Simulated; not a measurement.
# FH7W: reaction (ligand exchange), part 3 of 4

Aim: the minimum-energy path and barrier of the reaction (ligand exchange). The ends are relaxed first, then joined by a nudged elastic band. Meant to form: W1–H8, H9–F2; to break: W1–F2, H9–H8. The start is a guess near the saddle point, from which both ends are pulled out.

RKS B3LYP/def2-SVP.

## (6) End point B

It starts where the restrained run ended.

Input file input.yaml:

```yaml
crystal:
  periodic: [false, false, false]
  atoms:
    - { symbol: W, position_ang: [0.168393, 0.176228, -0.514898] }
    - { symbol: F, position_ang: [0.337693, 0.345597, 2.520743] }
    - { symbol: H, position_ang: [1.487972, -0.574364, 0.209076] }
    - { symbol: H, position_ang: [-0.598364, 1.491113, 0.200477] }
    - { symbol: H, position_ang: [-1.376479, -0.109728, 0.079639] }
    - { symbol: H, position_ang: [-0.107797, -1.368709, 0.083452] }
    - { symbol: H, position_ang: [0.248721, 0.249592, -2.24286] }
    - { symbol: H, position_ang: [1.228486, 1.245811, 0.301345] }
    - { symbol: H, position_ang: [0.915774, 0.94506, 2.110225] }
basis:
  gaussian: { orbitals: def2-SVP }
hamiltonian:
  xc: b3lyp
relax:
  f_tol: 0.03
  max_steps: 50
output:
  orbitals: {}
```

On the command line:

```console
> dft run input.yaml --threads 2 --pin off --max-ram 3072MiB --backend cpu --events-out ev --progress --plain --runs-dir out
```

Log:

```text
Warning: RAYON_NUM_THREADS=2 ignored (pool sized by the plan → 2); use --threads N
The last accepted step is kept in <dir> (removed where the run ends without a failure and the disk answers)
Engine: dft, aarch64-unknown-linux-gnu
Functional definition: B3LYP
  parameter a0 = 0.2
  parameter ax = 0.72
  parameter ac = 0.81
  exchange = (1 - a0 - ax)*slater_x + ax*b88_x + a0*exact_x
  correlation = (1 - ac)*vwn_rpa_c + ac*lyp_c
881 factors; integrals over basis functions are off by at most 5.1e-4 eV
mean field evaluation 1: about -4650.1265 eV, gradient 3.1e1 eV
mean field evaluation 2: about -4649.0110 eV, gradient 4.4e1 eV
mean field evaluation 4: about -4651.9681 eV, gradient 2.6e0 eV
mean field evaluation 8: about -4651.9835 eV, gradient 1.3e-2 eV
mean field -4651.98350839 eV, -170.9572407057 hartree, gradient 2.6e-5 eV, S^2 0.000000; 0 other end points of the search recorded, 0 dependent functions left out
the calculation of the forces begins
reference -4651.98378467 eV, -170.9572508589 hartree; 15, 15 occupied and 66, 66 virtual orbitals, 881 factors
relax step   1: F+E_penalty+E_count = -4651.98350839 eV  Δ(F+E_penalty+E_count) = +0.000e0 eV  max|allowed force component| = 2.757e-1 eV/Å  Δτ_max = 0.0000 Å  (25 SCF iters, accepted)
these checks for a lower state are left out or cut short: starts, cluster_reference, orbital_swaps, neighbouring_geometries, increment
881 factors; integrals over basis functions are off by at most 4.7e-4 eV
mean field evaluation 16: about -4651.9922 eV, gradient 4.2e-1 eV
mean field -4651.99486188 eV, -170.9576579388 hartree, gradient 2.5e-5 eV, S^2 0.000000; 0 other end points of the search recorded, 0 dependent functions left out
the calculation of the forces begins
reference -4651.99514123 eV, -170.9576682045 hartree; 15, 15 occupied and 66, 66 virtual orbitals, 881 factors
relax step   2: F+E_penalty+E_count = -4651.99486188 eV  Δ(F+E_penalty+E_count) = -1.135e-2 eV  max|allowed force component| = 6.924e-1 eV/Å  Δτ_max = 0.1950 Å  (29 SCF iters, accepted)
these checks for a lower state are left out or cut short: starts, cluster_reference, orbital_swaps, neighbouring_geometries, increment
881 factors; integrals over basis functions are off by at most 5.4e-4 eV
mean field -4651.98944445 eV, -170.9574588519 hartree, gradient 8.3e-6 eV, S^2 0.000000; 0 other end points of the search recorded, 0 dependent functions left out
the calculation of the forces begins
reference -4651.98972308 eV, -170.9574690913 hartree; 15, 15 occupied and 66, 66 virtual orbitals, 881 factors
relax step   3: F+E_penalty+E_count = -4651.98944445 eV  Δ(F+E_penalty+E_count) = +5.417e-3 eV  max|allowed force component| = 5.696e-1 eV/Å  Δτ_max = 0.1978 Å  (31 SCF iters, rejected (line search))
these checks for a lower state are left out or cut short: starts, cluster_reference, orbital_swaps, neighbouring_geometries, increment
881 factors; integrals over basis functions are off by at most 4.7e-4 eV
mean field evaluation 32: about -4652.0112 eV, gradient 2.8e-4 eV
mean field -4652.01119105 eV, -170.9582580248 hartree, gradient 2.0e-5 eV, S^2 0.000000; 0 other end points of the search recorded, 0 dependent functions left out
the calculation of the forces begins
reference -4652.01147036 eV, -170.9582682891 hartree; 15, 15 occupied and 66, 66 virtual orbitals, 881 factors
relax step   4: F+E_penalty+E_count = -4652.01119105 eV  Δ(F+E_penalty+E_count) = -1.633e-2 eV  max|allowed force component| = 2.661e-1 eV/Å  Δτ_max = 0.0989 Å  (29 SCF iters, accepted)
these checks for a lower state are left out or cut short: starts, cluster_reference, orbital_swaps, neighbouring_geometries, increment
881 factors; integrals over basis functions are off by at most 4.7e-4 eV
mean field -4652.01301159 eV, -170.9583249282 hartree, gradient 2.8e-5 eV, S^2 0.000000; 0 other end points of the search recorded, 0 dependent functions left out
the calculation of the forces begins
reference -4652.01329135 eV, -170.9583352092 hartree; 15, 15 occupied and 66, 66 virtual orbitals, 881 factors
relax step   5: F+E_penalty+E_count = -4652.01301159 eV  Δ(F+E_penalty+E_count) = -1.821e-3 eV  max|allowed force component| = 1.942e-1 eV/Å  Δτ_max = 0.0362 Å  (27 SCF iters, accepted)
these checks for a lower state are left out or cut short: starts, cluster_reference, orbital_swaps, neighbouring_geometries, increment
881 factors; integrals over basis functions are off by at most 4.7e-4 eV
mean field -4651.99703219 eV, -170.9577376961 hartree, gradient 1.1e-5 eV, S^2 0.000000; 0 other end points of the search recorded, 0 dependent functions left out
the calculation of the forces begins
reference -4651.99731373 eV, -170.9577480427 hartree; 15, 15 occupied and 66, 66 virtual orbitals, 881 factors
relax step   6: F+E_penalty+E_count = -4651.99703219 eV  Δ(F+E_penalty+E_count) = +1.598e-2 eV  max|allowed force component| = 8.001e-1 eV/Å  Δτ_max = 0.1478 Å  (31 SCF iters, rejected (line search))
these checks for a lower state are left out or cut short: starts, cluster_reference, orbital_swaps, neighbouring_geometries, increment
881 factors; integrals over basis functions are off by at most 4.7e-4 eV
mean field -4652.01395053 eV, -170.9583594336 hartree, gradient 3.6e-5 eV, S^2 0.000000; 0 other end points of the search recorded, 0 dependent functions left out
the calculation of the forces begins
reference -4652.01423056 eV, -170.9583697247 hartree; 15, 15 occupied and 66, 66 virtual orbitals, 881 factors
relax step   7: F+E_penalty+E_count = -4652.01395053 eV  Δ(F+E_penalty+E_count) = -9.389e-4 eV  max|allowed force component| = 2.636e-2 eV/Å  Δτ_max = 0.0199 Å  (27 SCF iters, accepted)
881 factors; integrals over basis functions are off by at most 4.7e-4 eV
mean field evaluation 64: about -4652.0140 eV, gradient 1.5e-3 eV
mean field -4652.01395053 eV, -170.9583594336 hartree, gradient 3.6e-5 eV, S^2 0.000000; 1 other end points of the search recorded, 0 dependent functions left out
the calculation of the forces begins
reference -4652.01423056 eV, -170.9583697247 hartree; 15, 15 occupied and 66, 66 virtual orbitals, 881 factors
Total energy: -4652.01423056 eV, -170.9583697247 hartree
Atom 0 at     0.179852     0.188090    -0.474183 Å, force    -0.016214    -0.017196    -0.026359 eV/Å
Atom 1 at     0.233597     0.252632     2.270728 Å, force     0.010561     0.010076    -0.006371 eV/Å
Atom 2 at     1.530913    -0.540996     0.215336 Å, force     0.005185    -0.006549     0.004190 eV/Å
Atom 3 at    -0.566850     1.534778     0.204891 Å, force    -0.002802     0.005377     0.006276 eV/Å
Atom 4 at    -1.354119    -0.079324     0.157897 Å, force    -0.000603     0.000362     0.001255 eV/Å
Atom 5 at    -0.075202    -1.346075     0.162691 Å, force     0.000751     0.000131     0.002339 eV/Å
Atom 6 at     0.208792     0.209756    -2.210694 Å, force     0.003620     0.003175     0.008663 eV/Å
Atom 7 at     1.255773     1.277487     0.252527 Å, force     0.007850     0.011849     0.007236 eV/Å
Atom 8 at     0.891642     0.904252     2.168007 Å, force    -0.008349    -0.007224     0.002770 eV/Å
Dipole moment:     0.211061     0.208366    -0.126406 e Å
```

It took 14 s on 2 threads of Arm Neoverse V2, shared host; peak memory 0.15 GiB.

Step by step:

```
step  energy from step 1 (eV)  largest force component (eV/Å)
   1                   0.0000                          0.2757
   2                  -0.0114                          0.6924
  3x                  -0.0059                          0.5696
   4                  -0.0277                          0.2661
   5                  -0.0295                          0.1942
  6x                  -0.0135                          0.8001
   7                  -0.0304                          0.0264
```

Step 1 is the start. 2 steps were tried and not accepted (3, 6; marked x where the table lists them).

After: Bond lengths: W1–H3 1.683 Å, W1–H4 1.683 Å, W1–H5 1.681 Å, W1–H6 1.681 Å, W1–H7 1.737 Å, W1–H8 1.695 Å, F2–H9 0.932 Å. Angles (14 of 15 angles, heavy atoms first): H3–W1–H4 122.5°, H3–W1–H5 120.6°, H3–W1–H6 64.6°, H3–W1–H7 113.7°, H3–W1–H8 66.0°, H4–W1–H5 64.6°, H4–W1–H6 120.7°, H4–W1–H7 113.6°, H4–W1–H8 66.1°, H5–W1–H6 64.8°, H5–W1–H7 113.2°, H5–W1–H8 121.4°, H6–W1–H7 113.1°, H6–W1–H8 121.4°.

## (7) Nudged elastic band

crystal.atoms is end A as relaxed above, and neb.final_atoms is end B, turned to lie on A. With 9 inner images the band has 11 in all. The start path is listed, through a guess of the saddle.

Input file input.yaml:

```yaml
crystal:
  periodic: [false, false, false]
  atoms:
    - { symbol: W, position_ang: [-0.507463, -0.517022, 0.148965] }
    - { symbol: F, position_ang: [0.401978, 0.414673, 1.531196] }
    - { symbol: H, position_ang: [0.856226, -0.323225, -0.765264] }
    - { symbol: H, position_ang: [-0.303355, 0.833837, -0.781992] }
    - { symbol: H, position_ang: [-2.014411, 0.002834, -0.455603] }
    - { symbol: H, position_ang: [0.022931, -2.031818, -0.425818] }
    - { symbol: H, position_ang: [-0.651618, -0.679008, -1.525874] }
    - { symbol: H, position_ang: [2.496405, 2.609883, 2.641545] }
    - { symbol: H, position_ang: [2.003706, 2.090446, 2.380045] }
basis:
  gaussian: { orbitals: def2-SVP }
hamiltonian:
  xc: b3lyp
neb:
  order_check: false
  images: 9
  f_tol: 0.05
  max_iterations: 60
  final_atoms:
    - { symbol: W, position_ang: [0.11662328, 0.11488352, -0.45436109] }
    - { symbol: F, position_ang: [0.39528606, 0.43832998, 2.25844558] }
    - { symbol: H, position_ang: [1.52493607, -0.54673015, 0.1869587] }
    - { symbol: H, position_ang: [-0.58132739, 1.52018382, 0.15413697] }
    - { symbol: H, position_ang: [-1.35827471, -0.09061476, 0.32445132] }
    - { symbol: H, position_ang: [-0.07429584, -1.35210727, 0.3430166] }
    - { symbol: H, position_ang: [0.00261393, -0.02756249, -2.18163883] }
    - { symbol: H, position_ang: [1.24083274, 1.26732137, 0.07529855] }
    - { symbol: H, position_ang: [1.03800486, 1.07689598, 2.0408922] }
  initial_path:
    images:
      - { positions_ang: [[-0.507463, -0.517022, 0.148965], [0.401978, 0.414673, 1.531196], [0.856226, -0.323225, -0.765264], [-0.303355, 0.833837, -0.781992], [-2.014411, 0.002834, -0.455603], [0.022931, -2.031818, -0.425818], [-0.651618, -0.679008, -1.525874], [2.496405, 2.609883, 2.641545], [2.003706, 2.090446, 2.380045]] }
      - { positions_ang: [[-0.40955665, -0.41753261, 0.12624145], [0.34525389, 0.35782549, 1.6701551], [1.02473326, -0.2633239, -0.62644545], [-0.24689751, 1.00635296, -0.6419866], [-1.95845375, -0.00081892, -0.33610925], [0.01538582, -1.97256778, -0.3101225], [-0.54619124, -0.5705776, -1.55616685], [2.26591539, 2.3679741, 2.21185734], [1.8142098, 1.89326825, 2.20977677]] }
      - { positions_ang: [[-0.31165029, -0.31804322, 0.1035179], [0.28852978, 0.30097798, 1.8091142], [1.19324051, -0.2034228, -0.48762691], [-0.19044002, 1.17886892, -0.50198119], [-1.9024965, -0.00447184, -0.21661549], [0.00784063, -1.91331756, -0.19442701], [-0.44076448, -0.4621472, -1.5864597], [2.03542578, 2.12606521, 1.78216968], [1.6247136, 1.69609051, 2.03950853]] }
      - { positions_ang: [[-0.21374394, -0.21855383, 0.08079435], [0.23180567, 0.24413047, 1.9480733], [1.36174777, -0.1435217, -0.34880836], [-0.13398253, 1.35138488, -0.36197579], [-1.84653925, -0.00812476, -0.09712174], [0.00029545, -1.85406734, -0.07873151], [-0.33533772, -0.35371679, -1.61675256], [1.80493617, 1.88415631, 1.35248202], [1.4352174, 1.49891276, 1.8692403]] }
      - { positions_ang: [[-0.11583759, -0.11906444, 0.0580708], [0.17508155, 0.18728297, 2.0870324], [1.53025502, -0.08362059, -0.20998982], [-0.07752504, 1.52390083, -0.22197039], [-1.790582, -0.01177769, 0.02237201], [-0.00724973, -1.79481711, 0.03696398], [-0.22991096, -0.24528639, -1.64704541], [1.57444656, 1.64224741, 0.92279436], [1.24572119, 1.30173501, 1.69897206]] }
      - { positions_ang: [[-0.01793124, -0.01957505, 0.03534725], [0.11835744, 0.13043546, 2.2259915], [1.69876228, -0.02371949, -0.07117127], [-0.02106755, 1.69641679, -0.08196498], [-1.73462475, -0.01543061, 0.14186577], [-0.01479492, -1.73556689, 0.15265948], [-0.1244842, -0.13685599, -1.67733826], [1.34395694, 1.40033852, 0.4931067], [1.05622499, 1.10455727, 1.52870383]] }
      - { positions_ang: [[0.00897967, 0.00731666, -0.06259442], [0.17374317, 0.19201436, 2.23248232], [1.66399704, -0.12832162, -0.01954528], [-0.13311952, 1.6611702, -0.03474459], [-1.65935474, -0.03046744, 0.17838288], [-0.0266951, -1.65887497, 0.1907309], [-0.09906458, -0.11499729, -1.77819837], [1.3233321, 1.37373509, 0.40954507], [1.05258097, 1.09902501, 1.6311415]] }
      - { positions_ang: [[0.03589057, 0.03420838, -0.16053609], [0.22912889, 0.25359327, 2.23897313], [1.6292318, -0.23292376, 0.03208072], [-0.24517149, 1.6259236, 0.0124758], [-1.58408474, -0.04550427, 0.21489999], [-0.03859529, -1.58218304, 0.22880233], [-0.07364495, -0.09313859, -1.87905849], [1.30270726, 1.34713166, 0.32598344], [1.04893694, 1.09349275, 1.73357918]] }
      - { positions_ang: [[0.06280147, 0.06110009, -0.25847776], [0.28451462, 0.31517217, 2.24546395], [1.59446656, -0.33752589, 0.08370671], [-0.35722346, 1.59067701, 0.05969619], [-1.50881473, -0.0605411, 0.2514171], [-0.05049547, -1.50549112, 0.26687375], [-0.04822532, -0.07127989, -1.9799186], [1.28208242, 1.32052823, 0.24242181], [1.04529292, 1.08796049, 1.83601685]] }
      - { positions_ang: [[0.08971237, 0.08799181, -0.35641943], [0.33990034, 0.37675108, 2.25195476], [1.55970132, -0.44212802, 0.13533271], [-0.46927542, 1.55543041, 0.10691658], [-1.43354472, -0.07557793, 0.28793421], [-0.06239566, -1.42879919, 0.30494518], [-0.0228057, -0.04942119, -2.08077872], [1.26145758, 1.2939248, 0.15886018], [1.04164889, 1.08242823, 1.93845453]] }
      - { positions_ang: [[0.11662328, 0.11488352, -0.45436109], [0.39528606, 0.43832998, 2.25844558], [1.52493607, -0.54673015, 0.1869587], [-0.58132739, 1.52018382, 0.15413697], [-1.35827471, -0.09061476, 0.32445132], [-0.07429584, -1.35210727, 0.3430166], [0.00261393, -0.02756249, -2.18163883], [1.24083274, 1.26732137, 0.07529855], [1.03800486, 1.07689598, 2.0408922]] }
```

On the command line:

```console
> dft run input.yaml --threads 2 --pin off --max-ram 3072MiB --backend cpu --events-out ev --progress --plain --runs-dir out
```

Log:

```text
Warning: RAYON_NUM_THREADS=2 ignored (pool sized by the plan → 2); use --threads N
Engine: dft, aarch64-unknown-linux-gnu
Functional definition: B3LYP
  parameter a0 = 0.2
  parameter ax = 0.72
  parameter ac = 0.81
  exchange = (1 - a0 - ax)*slater_x + ax*b88_x + a0*exact_x
  correlation = (1 - ac)*vwn_rpa_c + ac*lyp_c
876 factors; integrals over basis functions are off by at most 4.4e-4 eV
mean field evaluation 1: about -4649.7391 eV, gradient 3.9e1 eV
mean field evaluation 2: about -4638.0557 eV, gradient 9.0e1 eV
mean field evaluation 4: about -4652.7835 eV, gradient 3.2e0 eV
mean field evaluation 8: about -4652.8070 eV, gradient 1.5e-1 eV
mean field evaluation 16: about -4652.8070 eV, gradient 1.2e-5 eV
mean field -4652.80702914 eV, -170.9875045349 hartree, gradient 1.2e-5 eV, S^2 0.000000; 0 other end points of the search recorded, 0 dependent functions left out
[... 3 lines left out ...]
mean field -4652.01395237 eV, -170.9583595015 hartree, gradient 5.5e-5 eV, S^2 0.000000; 0 other end points of the search recorded, 0 dependent functions left out
[... 2 lines left out ...]
NEB end point (image 0): max|allowed force component| = 2.561e-2 eV/Å (the criterion of neb.relax_end_points is 1.000e-2)
NEB end point (image 10): max|allowed force component| = 2.300e-2 eV/Å (the criterion of neb.relax_end_points is 1.000e-2)
[... 2 lines left out ...]
mean field -4652.19769909 eV, -170.9651120689 hartree, gradient 4.5e-5 eV, S^2 0.000000; 0 other end points of the search recorded, 0 dependent functions left out
[... 3 lines left out ...]
mean field -4651.12060732 eV, -170.9255296761 hartree, gradient 1.3e-5 eV, S^2 0.000000; 0 other end points of the search recorded, 0 dependent functions left out
[... 4 lines left out ...]
mean field -4649.71899274 eV, -170.8740212903 hartree, gradient 4.2e-5 eV, S^2 0.000000; 0 other end points of the search recorded, 0 dependent functions left out
[... 4 lines left out ...]
mean field -4647.37565558 eV, -170.7879052380 hartree, gradient 1.7e-5 eV, S^2 0.000000; 0 other end points of the search recorded, 0 dependent functions left out
[... 3 lines left out ...]
mean field -4646.75054844 eV, -170.7649329744 hartree, gradient 3.4e-5 eV, S^2 0.000000; 2 other end points of the search recorded, 0 dependent functions left out
[... 4 lines left out ...]
mean field -4646.91354608 eV, -170.7709230273 hartree, gradient 1.5e-5 eV, S^2 0.000000; 0 other end points of the search recorded, 0 dependent functions left out
[... 4 lines left out ...]
mean field -4648.39734978 eV, -170.8254518076 hartree, gradient 4.5e-5 eV, S^2 0.000000; 0 other end points of the search recorded, 0 dependent functions left out
[... 3 lines left out ...]
mean field -4650.10476080 eV, -170.8881980053 hartree, gradient 4.5e-5 eV, S^2 0.000000; 0 other end points of the search recorded, 0 dependent functions left out
[... 2 lines left out ...]
[...]
NEB iter   1: max|band force component| = 1.193e1 eV/Å  barrier→ = 6.0565 eV  barrier← = 5.2634 eV  Δτ_max = 0.2000 Å  (339 SCF iters)
NEB iter   2: max|band force component| = 9.743e0 eV/Å  barrier→ = 4.4779 eV  barrier← = 3.6849 eV  Δτ_max = 0.2000 Å  (345 SCF iters)
[... from here on, the SCF cycles and remarks between the steps are left out, and one step in 5 is shown ...]
NEB iter   5: max|band force component| = 3.039e0 eV/Å  barrier→ = 2.6538 eV  barrier← = 1.8607 eV  Δτ_max = 0.1010 Å  (311 SCF iters)
NEB iter  10: max|band force component| = 1.062e0 eV/Å  barrier→ = 2.1147 eV  barrier← = 1.3217 eV  Δτ_max = 0.0510 Å  (277 SCF iters)
NEB iter  15: max|band force component| = 8.070e-1 eV/Å  barrier→ = 1.7019 eV  barrier← = 0.9088 eV  Δτ_max = 0.2000 Å  (279 SCF iters)
NEB iter  20: max|band force component| = 8.890e-1 eV/Å  barrier→ = 1.4927 eV  barrier← = 0.6997 eV  Δτ_max = 0.1030 Å  (286 SCF iters)
NEB iter  25: max|band force component| = 7.567e-1 eV/Å  barrier→ = 1.0143 eV  barrier← = 0.2212 eV  Δτ_max = 0.2000 Å  (274 SCF iters)
NEB iter  30: max|band force component| = 1.580e0 eV/Å  barrier→ = 2.8798 eV  barrier← = 2.0867 eV  Δτ_max = 0.2000 Å  (298 SCF iters)
NEB iter  35: max|band force component| = 2.273e0 eV/Å  barrier→ = 1.7220 eV  barrier← = 0.9289 eV  Δτ_max = 0.2000 Å  (294 SCF iters)
NEB iter  40: max|band force component| = 2.280e0 eV/Å  barrier→ = 1.4253 eV  barrier← = 0.6322 eV  Δτ_max = 0.1021 Å  (290 SCF iters)
NEB iter  45: max|band force component| = 2.596e0 eV/Å  barrier→ = 1.4038 eV  barrier← = 0.6108 eV  Δτ_max = 0.2000 Å  (290 SCF iters)
NEB iter  50: max|band force component| = 2.918e0 eV/Å  barrier→ = 2.4532 eV  barrier← = 1.6601 eV  Δτ_max = 0.2000 Å  (294 SCF iters)
NEB iter  55: max|band force component| = 1.749e0 eV/Å  barrier→ = 0.7931 eV  barrier← = 0.0000 eV  Δτ_max = 0.1004 Å  (262 SCF iters)
NEB iter  60: max|band force component| = 1.065e0 eV/Å  barrier→ = 0.7931 eV  barrier← = 0.0000 eV  Δτ_max = 0.2000 Å  (268 SCF iters)
[...]
this run last wrote the band of iteration 60 to <dir>
Error: NEB band did not converge after 60 iterations: max|band force component| = 1.06e0 eV/Å (threshold 5.0e-2); raise `neb.max_iterations` in a new run, which can start from the last band evaluated (`neb.initial_path`, with `crystal.atoms` and `neb.final_atoms` set to its first and last images), add images, or start from endpoints closer to local minima. Where this run's directory can be resumed (`checkpoint.write`), a resume goes on for up to `neb.max_iterations` more; to start a new run from the last band, take its images' positions from the `neb_iteration` event of iteration 60 (`data.images[].positions_ang`), in the event stream of the run that computed that iteration (not this run's, if it was resumed behind it). With `checkpoint.write`, `steps/00-neb/state/checkpoint.json` in the run directory holds the last saved band, under `neb.evaluated.images[].positions_ang` (a band under a hybrid functional on support functions is neither saved nor resumed: `neb.initial_path` says where its path is): check the last entry of `neb.iterations` there, which is earlier than 60 if that iteration was not saved or its write failed. If the band's step has no `state` directory and holds `state.next`, a write was cut short, and the file is under `state.next` instead (behind a loss of power it can be under `state.prev`)
this run wrote the band of iteration 60 to <dir> as well, whether or not its events were kept: a new run's `neb.initial_path` can list its `images[].positions_ang`
a run's events are kept only if it was started with --events-out <file>, and are in that file
```

Run time: 15 min. Hardware: 2 threads of Arm Neoverse V2, shared host; peak memory 0.15 GiB.

(Continued in part 4 of 4.)
